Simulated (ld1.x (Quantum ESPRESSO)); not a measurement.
# Cr: generating and testing an ultrasoft potential

Do these settings give a usable potential? It is generated, then checked for transferability, scattering, ghosts and hardness.

Program: ld1.x (Quantum ESPRESSO) 7.5. Reference atom: PBEsol, scalar-relativistic, spherical and spin-unpolarised. All values are calculated.

## (1) Settings

Typed settings, in words:

- element: chromium (Cr, Z = 24)
- type: ultrasoft
- frozen core: [Ne]
- valence charge: 14
- reference configuration: 3s2 3p6 3d5 4s0.5 4p0 (charge +0.5)
- partial waves: 3s (bound): rcut 1.20, rcutus 1.50 bohr; 4s (bound): rcut 1.20, rcutus 1.50 bohr; 3p (bound): rcut 1.70, rcutus 1.85 bohr; 4p (bound, empty): rcut 1.70, rcutus 1.85 bohr; 3d (bound): rcut 0.80, rcutus 1.00 bohr; 3d channel at -0.1 Ry: rcut 0.80, rcutus 1.00 bohr
- local potential: all-electron potential smoothed inside 1.35 bohr (lloc = -2)
- core correction: not asked for
- augmentation charge: PSQ, inside the norm-conserving radii

An earlier all-electron run gives the scale for the radii.

All-electron outer shells of the reference configuration (PBEsol, scalar-relativistic, ld1.x):

| shell | level (eV) | outermost node (bohr) | outermost maximum (bohr) |
| --- | --- | --- | --- |
| 2s | -669.51 | 0.09 | 0.24 |
| 2p | -563.47 | – | 0.20 |
| 3s | -77.05 | 0.36 | 0.78 |
| 3p | -48.64 | 0.33 | 0.80 |
| 4s | -6.85 | 1.12 | 2.68 |
| 3d | -6.21 | – | 0.84 |
| 4p | -3.30 | 1.24 | 3.48 |

## (2) The generation run

The input, Cr.in:

```
 &input
   title='Cr', zed=24., rel=1, dft='PBESOL', iswitch=3,
   config='[Ar] 3d5 4s0.5 4p0',
   nld=3, rlderiv=2.00, eminld=-8.0, emaxld=5.0, deld=0.04
 /
 &inputp
   pseudotype=3, tm=.true., lloc=-2, rcloc=1.35,
   nlcc=.false.,
   which_augfun='PSQ', rmatch_augfun_nc=.true.,
   file_pseudopw='Cr.UPF', file_wfcaegen='ae.wfc', file_wfcncgen='nc.wfc', file_beta='beta', file_chi='chi', file_wfcusgen='us.wfc'
 /
6
3S  1  0   2.00   0.00  1.20  1.50  0.0
4S  2  0   0.50   0.00  1.20  1.50  0.0
3P  2  1   6.00   0.00  1.70  1.85  0.0
4P  3  1   0.00   0.00  1.70  1.85  0.0
3D  3  2   5.00   0.00  0.80  1.00  0.0
3D  3  2   0.00  -0.10  0.80  1.00  0.0
 &test
   configts(1)='3s2 3p6 3d5 4s0.5 4p0'
 /
```

Command:

```
$ ld1.x < Cr.in > Cr.out
```

What the program wrote to Cr.out (without the banner and most projector matrices):

```text
     Program LD1 v.7.5
     --------------------------- All-electron run ----------------------------

     Cr
     scalar relativistic calculation

     atomic number is 24.00
     dft =PBESOL   lsd =0 sic =0 latt =0  beta=0.20 tr2=1.0E-14
     Exchange-correlation= PBESOL
                           (   1   4  10   8   0   0   0)
     mesh =1183 r(mesh) =  99.18097 a.u. xmin = -7.00 dx = 0.01250
     1 Ry =  13.60569312 eV, c = 137.03599908

     n l     nl                  e(Ry)          e(Ha)          e(eV)
     1 0     1S 1( 2.00)      -431.9992      -215.9996     -5877.6479
     2 0     2S 1( 2.00)       -49.2082       -24.6041      -669.5112
     2 1     2P 1( 6.00)       -41.4144       -20.7072      -563.4721
     3 0     3S 1( 2.00)        -5.6633        -2.8317       -77.0532
     3 1     3P 1( 6.00)        -3.5750        -1.7875       -48.6404
     3 2     3D 1( 5.00)        -0.4567        -0.2284        -6.2144
     4 0     4S 1( 0.50)        -0.5032        -0.2516        -6.8467
     4 1     4P 1( 0.00)        -0.2427        -0.1213        -3.3016

     final scf error:  5.0E-15 reached in  27 iterations

     Etot =   -2098.708153 Ry,   -1049.354077 Ha,  -28554.379090 eV

     Ekin =    2119.698057 Ry,    1059.849028 Ha,   28839.961274 eV
     Encl =   -5005.286446 Ry,   -2502.643223 Ha,  -68100.391374 eV
     Eh   =     881.787862 Ry,     440.893931 Ha,   11997.335050 eV
     Exc  =     -94.907626 Ry,     -47.453813 Ha,   -1291.284040 eV

     normalization and overlap integrals

     s(1S/1S) =  1.000000  <r> =   0.0636  <r2> =    0.0054  r(max) =   0.0417
     s(2S/2S) =  1.000000  <r> =   0.2934  <r2> =    0.1017  r(max) =   0.2428
     s(2P/2P) =  1.000000  <r> =   0.2600  <r2> =    0.0832  r(max) =   0.1988
     s(3S/3S) =  1.000000  <r> =   0.9034  <r2> =    0.9436  r(max) =   0.7764
     s(3P/3P) =  1.000000  <r> =   0.9678  <r2> =    1.1082  r(max) =   0.7961
     s(3D/3D) =  1.000000  <r> =   1.4610  <r2> =    2.9802  r(max) =   0.8369
     s(4S/4S) =  1.000000  <r> =   3.2188  <r2> =   11.9578  r(max) =   2.6763
     s(4P/4P) =  1.000000  <r> =   4.3721  <r2> =   22.3609  r(max) =   3.4797

     ------------------------ End of All-electron run ------------------------

     --------------------- Generating US pseudopotential ---------------------

      Generating local potential from pseudized AE potential:
      Matching radius rcloc =   1.3500
      Enforcing V''(0)=0 (lloc=-2)

      Local pseudo, rcloc= 1.346 Estimated cut-off energy=    17.51 Ry
      Wfc-us  3S rcutus= 1.487  Estimated cut-off energy=    24.39 Ry
      Wfc-us  4S rcutus= 1.487  Estimated cut-off energy=    49.75 Ry
      Wfc-us  3P rcutus= 1.863  Estimated cut-off energy=    24.82 Ry
      Wfc-us  4P rcutus= 1.863  Estimated cut-off energy=    47.19 Ry
      Wfc-us  3D rcutus= 0.997  Estimated cut-off energy=   112.59 Ry
      Wfc-us  3D rcutus= 0.997  Estimated cut-off energy=   113.56 Ry

     Q pseudized with Bessel functions
     Expected ecutrho=     732.5261 due to l1=  2   l2=  2

     ------------------- End of pseudopotential generation -------------------

     [... the all-electron block is printed once more ...]


     Computing logarithmic derivative in   1.99514
     Computing logarithmic derivative in   1.99514
     Computing the partial wave expansion
     R is outside the sphere for l=    0 j= 0.00
     R is outside the sphere for l=    0 j= 0.00
     R is outside the sphere for l=    1 j= 0.00
     R is outside the sphere for l=    1 j= 0.00
     R is outside the sphere for l=    2 j= 0.00
     R is outside the sphere for l=    2 j= 0.00

     ---------------------- Testing the pseudopotential ----------------------

     Cr
     scalar relativistic calculation

     atomic number is 24.00   valence charge is 14.00
     dft =PBESOL   lsd =0 sic =0 latt =0  beta=0.20 tr2=1.0E-14
     mesh =1183 r(mesh) =  99.18097 xmin = -7.00 dx = 0.01250

     n l     nl             e AE (Ry)        e PS (Ry)    De AE-PS (Ry)
     1 0     3S   1( 2.00)       -5.66331       -5.66330       -0.00001
     2 1     3P   1( 6.00)       -3.57501       -3.57500       -0.00001
     3 2     3D   1( 5.00)       -0.45675       -0.45674       -0.00001
     2 0     4S   1( 0.50)       -0.50322       -0.50322       -0.00000
     3 1     4P   1( 0.00)       -0.24266       -0.24266       -0.00000

     eps = 1.0E-15  iter =  6

     Etot =   -2098.708153 Ry,   -1049.354077 Ha,  -28554.379090 eV
     Etotps =  -175.199191 Ry,     -87.599595 Ha,   -2383.706426 eV

     Ekin =      55.868466 Ry,      27.934233 Ha,     760.129205 eV
     Encl =    -346.963893 Ry,    -173.481947 Ha,   -4720.684254 eV
     Ehrt =     145.906845 Ry,      72.953423 Ha,    1985.163763 eV
     Ecxc =     -19.474619 Ry,      -9.737310 Ha,    -264.965694 eV
     Epseu=     -10.535990 Ry,      -5.267995 Ha,    -143.349445 eV

     ---------------------- End of pseudopotential test ----------------------
```

Wall time 1.4 s (1 thread of Neoverse-V1, shared host). (Generation and the later configuration tests together.)

All-electron and pseudo partial waves u(r) = r·R(r), from the program's wave files:

| r (bohr) | 4p AE | 4p PS | 3s AE | 3s PS |
| --- | --- | --- | --- | --- |
| 0.093 | -0.0864 | 0.0215 | -0.0929 | 0.2651 |
| 0.185 | -0.1042 | 0.0815 | -0.6098 | 0.5138 |
| 0.278 | -0.0409 | 0.1718 | -0.4264 | 0.7389 |
| 0.370 | 0.0441 | 0.2762 | 0.0523 | 0.9253 |
| 0.463 | 0.1177 | 0.3805 | 0.5306 | 1.0693 |
| 0.555 | 0.1658 | 0.4668 | 0.8789 | 1.1639 |
| 0.648 | 0.1882 | 0.5238 | 1.0848 | 1.2105 |
| 0.740 | 0.1881 | 0.5427 | 1.1667 | 1.2111 |
| 0.833 | 0.1709 | 0.5219 | 1.1608 | 1.1713 |
| 0.925 | 0.1419 | 0.4655 | 1.0988 | 1.1003 |
| 1.018 | 0.1047 | 0.3807 | 1.0042 | 1.0057 |
| 1.110 | 0.0633 | 0.2805 | 0.8966 | 0.8993 |
| 1.203 | 0.0192 | 0.1744 | 0.7851 | 0.7876 |
| 1.295 | -0.0250 | 0.0747 | 0.6792 | 0.6805 |
| 1.388 | -0.0691 | -0.0137 | 0.5804 | 0.5807 |
| 1.480 | -0.1115 | -0.0857 | 0.4927 | 0.4927 |
| 1.573 | -0.1523 | -0.1434 | 0.4146 | 0.4146 |
| 1.665 | -0.1906 | -0.1888 | 0.3477 | 0.3477 |
| 1.758 | -0.2269 | -0.2268 | 0.2897 | 0.2897 |
| 1.850 | -0.2604 | -0.2604 | 0.2410 | 0.2410 |
| 1.943 | -0.2917 | -0.2917 | 0.1994 | 0.1994 |
| 2.035 | -0.3202 | -0.3202 | 0.1649 | 0.1649 |
| 2.128 | -0.3466 | -0.3466 | 0.1358 | 0.1358 |
| 2.220 | -0.3704 | -0.3704 | 0.1118 | 0.1118 |
| 2.313 | -0.3922 | -0.3922 | 0.0917 | 0.0917 |
| 2.405 | -0.4115 | -0.4115 | 0.0753 | 0.0753 |

## (3) Configuration tests

The input, Cr.test.in:

```
 &input
   title='Cr', zed=24., rel=1, dft='PBESOL', iswitch=2,
   config='[Ar] 3d5 4s0.5 4p0'
 /
 &test
   file_pseudo='Cr.UPF', nconf=8,
   configts(1)='3s2 3p6 3d5 4s0.5 4p0',
   configts(2)='3s2 3p6 3d5 4s1 4p0',
   configts(3)='3s2 3p6 3d5 4s0 4p0',
   configts(4)='3s2 3p6 3d4 4s0 4p0',
   configts(5)='3s2 3p6 3d2 4s0 4p0',
   configts(6)='3s2 3p6 3d5 4s0 4p1',
   configts(7)='3s2 3p6 3d4 4s2 4p0',
   configts(8)='3s2 3p5 3d5 4s1 4p0'
 /
```

Command:

```
$ ld1.x < Cr.test.in > Cr.test.out
```

Cr.test.out, the pseudopotential blocks:

```text
     ---------------------- Testing the pseudopotential ----------------------

     Cr
     scalar relativistic calculation

     atomic number is 24.00   valence charge is 14.00
     dft =PBESOL   lsd =0 sic =0 latt =0  beta=0.20 tr2=1.0E-14
     mesh =1183 r(mesh) =  99.18097 xmin = -7.00 dx = 0.01250

     n l     nl             e AE (Ry)        e PS (Ry)    De AE-PS (Ry)
     1 0     3S   1( 2.00)       -5.66331       -5.66330       -0.00001
     2 1     3P   1( 6.00)       -3.57501       -3.57500       -0.00001
     3 2     3D   1( 5.00)       -0.45675       -0.45674       -0.00001
     2 0     4S   1( 0.50)       -0.50322       -0.50322       -0.00000
     3 1     4P   1( 0.00)       -0.24266       -0.24266       -0.00000

     eps = 8.9E-16  iter =  6

     Etot =   -2098.708153 Ry,   -1049.354077 Ha,  -28554.379090 eV
     Etotps =  -175.199191 Ry,     -87.599595 Ha,   -2383.706425 eV

     Ekin =      55.868466 Ry,      27.934233 Ha,     760.129205 eV
     Encl =    -346.963893 Ry,    -173.481947 Ha,   -4720.684254 eV
     Ehrt =     145.906845 Ry,      72.953423 Ha,    1985.163762 eV
     Ecxc =     -19.474619 Ry,      -9.737310 Ha,    -264.965694 eV
     Epseu=     -10.535990 Ry,      -5.267995 Ha,    -143.349445 eV

     ---------------------- End of pseudopotential test ----------------------

     ---------------------- Testing the pseudopotential ----------------------

     Cr
     [...]
     n l     nl             e AE (Ry)        e PS (Ry)    De AE-PS (Ry)
     1 0     3S   1( 2.00)       -5.42207       -5.42236        0.00029
     2 1     3P   1( 6.00)       -3.33220       -3.33267        0.00047
     3 2     3D   1( 5.00)       -0.21523       -0.21526        0.00003
     2 0     4S   1( 1.00)       -0.29513       -0.29508       -0.00006
     3 1     4P   1( 0.00)       -0.07013       -0.06983       -0.00029

     eps = 7.7E-15  iter = 15

     Etot =   -2098.907094 Ry,   -1049.453547 Ha,  -28557.085811 eV
     Etotps =  -175.398140 Ry,     -87.699070 Ha,   -2386.413261 eV
     dEtot_ae =      -0.198940 Ry
     dEtot_ps =      -0.198949 Ry,   Delta E=       0.000008 Ry

     [...]
     ---------------------- End of pseudopotential test ----------------------

     ---------------------- Testing the pseudopotential ----------------------

     Cr
     [...]
     n l     nl             e AE (Ry)        e PS (Ry)    De AE-PS (Ry)
     1 0     3S   1( 2.00)       -5.93270       -5.93238       -0.00032
     2 1     3P   1( 6.00)       -3.84592       -3.84536       -0.00057
     3 2     3D   1( 5.00)       -0.72348       -0.72344       -0.00003
     2 0     4S   1( 0.00)       -0.72336       -0.72344        0.00009
     3 1     4P   1( 0.00)       -0.43085       -0.43165        0.00080

     eps = 2.1E-15  iter = 11

     Etot =   -2098.401970 Ry,   -1049.200985 Ha,  -28550.213258 eV
     Etotps =  -174.892953 Ry,     -87.446476 Ha,   -2379.539844 eV
     dEtot_ae =       0.306183 Ry
     dEtot_ps =       0.306238 Ry,   Delta E=      -0.000055 Ry

     [...]
     ---------------------- End of pseudopotential test ----------------------

     ---------------------- Testing the pseudopotential ----------------------

     Cr
     [...]
     n l     nl             e AE (Ry)        e PS (Ry)    De AE-PS (Ry)
     1 0     3S   1( 2.00)       -6.97358       -6.97714        0.00356
     2 1     3P   1( 6.00)       -4.87384       -4.87683        0.00299
     3 2     3D   1( 4.00)       -1.67673       -1.67784        0.00111
     2 0     4S   1( 0.00)       -1.35405       -1.35405       -0.00001
     3 1     4P   1( 0.00)       -0.97237       -0.97114       -0.00123

     eps = 6.0E-15  iter = 12

     Etot =   -2097.224933 Ry,   -1048.612467 Ha,  -28534.198853 eV
     Etotps =  -173.715624 Ry,     -86.857812 Ha,   -2363.521470 eV
     dEtot_ae =       1.483220 Ry
     dEtot_ps =       1.483567 Ry,   Delta E=      -0.000347 Ry

     [...]
     ---------------------- End of pseudopotential test ----------------------
```

4 tests gave no usable energy difference (3s2 3p6 3d2 4s0 4p0; 3s2 3p6 3d5 4s0 4p1; 3s2 3p6 3d4 4s2 4p0; 3s2 3p5 3d5 4s1 4p0); the test run stopped with "negative rho".

Excitation and ionisation energies from 3s2 3p6 3d5 4s0.5 4p0, with the error of the potential.

```tsv
valence configuration	charge	ΔE all-electron (eV)	error AE − PS (meV)
3s2 3p6 3d5 4s1 4p0	0	-2.707	+0.1
3s2 3p6 3d5 4s0 4p0	+1	4.166	-0.7
3s2 3p6 3d4 4s0 4p0	+2	20.180	-4.7
```

## (4) Does it scatter like the atom?

Taken from the files of the generation run. The phase is arctan(r·u′/u) with u = r·R, unwrapped, with energies in Ry. A pole is an energy at which the radial function vanishes at the test radius. The pseudo phase is shifted by a multiple of π to meet the all-electron one at the reference energy. Levels narrower than the energy grid can be missing from the poles. The last column is the largest difference on the grid between −1 and +1 Ry.

```tsv
channel	radius (bohr)	reference (Ry)	poles AE	poles PS	window around the reference with phases within 0.05 rad (Ry)	largest difference near zero (rad)
s	2.00	-0.50	-5.52	-5.52	the whole range	0.004
p	2.00	-0.24	-3.33	-3.33	below 1.7	0.006
d	2.00	-0.46	0.19	0.19	the whole range	0.000
```

Phases (rad) along the scan:

| E (Ry) | p AE | p PS | s AE | s PS |
| --- | --- | --- | --- | --- |
| -8.00 | 1.374 | 1.373 | 1.358 | 1.358 |
| -7.52 | 1.366 | 1.365 | 1.344 | 1.344 |
| -7.04 | 1.356 | 1.355 | 1.323 | 1.323 |
| -6.56 | 1.344 | 1.342 | 1.285 | 1.284 |
| -6.08 | 1.329 | 1.327 | 1.149 | 1.148 |
| -5.60 | 1.309 | 1.307 | -1.478 | -1.478 |
| -5.12 | 1.279 | 1.277 | -1.717 | -1.717 |
| -4.64 | 1.225 | 1.223 | -1.769 | -1.769 |
| -4.16 | 1.068 | 1.066 | -1.801 | -1.801 |
| -3.68 | -0.856 | -0.857 | -1.829 | -1.829 |
| -3.20 | -1.632 | -1.633 | -1.858 | -1.858 |
| -2.72 | -1.741 | -1.741 | -1.891 | -1.891 |
| -2.24 | -1.796 | -1.797 | -1.932 | -1.933 |
| -1.76 | -1.841 | -1.842 | -1.986 | -1.986 |
| -1.28 | -1.887 | -1.888 | -2.061 | -2.061 |
| -0.80 | -1.941 | -1.942 | -2.174 | -2.174 |
| -0.32 | -2.012 | -2.012 | -2.357 | -2.357 |
| 0.16 | -2.113 | -2.113 | -2.681 | -2.682 |
| 0.64 | -2.272 | -2.275 | -3.208 | -3.210 |
| 1.12 | -2.549 | -2.561 | -3.758 | -3.763 |
| 1.60 | -3.027 | -3.067 | -4.112 | -4.117 |
| 2.08 | -3.614 | -3.677 | -4.312 | -4.317 |
| 2.56 | -4.029 | -4.088 | -4.433 | -4.438 |
| 3.04 | -4.263 | -4.313 | -4.513 | -4.518 |
| 3.52 | -4.401 | -4.445 | -4.570 | -4.575 |
| 4.00 | -4.489 | -4.531 | -4.613 | -4.619 |
| 4.48 | -4.551 | -4.593 | -4.647 | -4.654 |
| 4.96 | -4.597 | -4.640 | -4.675 | -4.684 |

## (5) Cutoff and ghost test in a Bessel basis

A separate test, outside the generator: the pseudo-atom's Hamiltonian at the reference potential is diagonalised in spherical Bessel functions j_l(qr) that vanish at 20 bohr, with q² up to the cutoff.

All-electron valence levels (Ry): 3s -5.6633, 4s -0.5032, 3p -3.5750, 4p -0.2427, 3d -0.4567. The lowest levels of each channel (Ry) by cutoff; the last column sums, over occupied levels, occupation times the distance from the level at 400 Ry. A positive value at high cutoff is not a bound level.

| cutoff (Ry) | s #1 | s #2 | p #1 | p #2 | d #1 | f #1 | Σ f·Δε (mRy) |
| --- | --- | --- | --- | --- | --- | --- | --- |
| 8 | -5.3306 | -0.4323 | -3.3165 | -0.1857 | -0.0578 | 0.0309 | 4246.8 |
| 15 | -5.6158 | -0.4710 | -3.5561 | -0.2028 | -0.0632 | 0.0309 | 2192.4 |
| 21 | -5.6581 | -0.4864 | -3.5725 | -0.2098 | -0.0705 | 0.0309 | 1965.3 |
| 35 | -5.6629 | -0.5008 | -3.5748 | -0.2402 | -0.1127 | 0.0309 | 1724.3 |
| 50 | -5.6633 | -0.5031 | -3.5750 | -0.2422 | -0.2773 | 0.0309 | 898.1 |
| 60 | -5.6633 | -0.5031 | -3.5750 | -0.2425 | -0.3631 | 0.0309 | 468.8 |
| 90 | -5.6633 | -0.5032 | -3.5750 | -0.2426 | -0.4520 | 0.0309 | 24.2 |
| 100 | -5.6633 | -0.5032 | -3.5750 | -0.2427 | -0.4552 | 0.0309 | 8.2 |
| 120 | -5.6633 | -0.5032 | -3.5750 | -0.2427 | -0.4561 | 0.0309 | 3.3 |
| 160 | -5.6633 | -0.5032 | -3.5750 | -0.2427 | -0.4566 | 0.0309 | 1.3 |
| 180 | -5.6633 | -0.5032 | -3.5750 | -0.2427 | -0.4567 | 0.0309 | 0.4 |
| 230 | -5.6633 | -0.5032 | -3.5750 | -0.2427 | -0.4567 | 0.0309 | 0.3 |
| 400 | -5.6633 | -0.5032 | -3.5750 | -0.2427 | -0.4568 | 0.0309 | 0.0 |

The sum stays within 10 mRy from 100 Ry and within 1 mRy from 180 Ry. The sum leaves out empty levels, which can need more. Ghost test: no level below the all-electron spectrum of its channel (s, p, d, f tested).

## (6) Outcome

```
                                                quantity                                                 value
               cutoffs for 10 and 1 mRy, occupied levels                                     100 Ry and 180 Ry
                                            bound ghosts                                            none found
                            largest test error (AE − PS)  -4.7 meV, for 3s2 3p6 3d4 4s0 4p0 (4 tests unsolved)
largest phase difference near zero energy, channels read                                             0.006 rad
         lowest eigenvalue of the overlap (Bessel basis)                                             0.105 (p)
               density cutoff estimated by the generator                                                733 Ry
```

**Reading.** By total energies transferability is very good where solved: the largest error is 4.7 meV on 20.2 eV, for 3s2 3p6 3d4 4s0 4p0. The test run broke off, so later configurations gave nothing; the verdict rests on few tests. By its cutoff, 100 Ry for the looser tolerance, it is hard. The slowest occupied level is 3d: taken alone it needs 110 Ry to come within 1 mRy, against 40 Ry for 4s. The Bessel-basis test finds no level below the valence levels. Near zero energy the phases of the channels with partial waves agree within 0.006 rad. All of this concerns the isolated atom, not yet a solid.
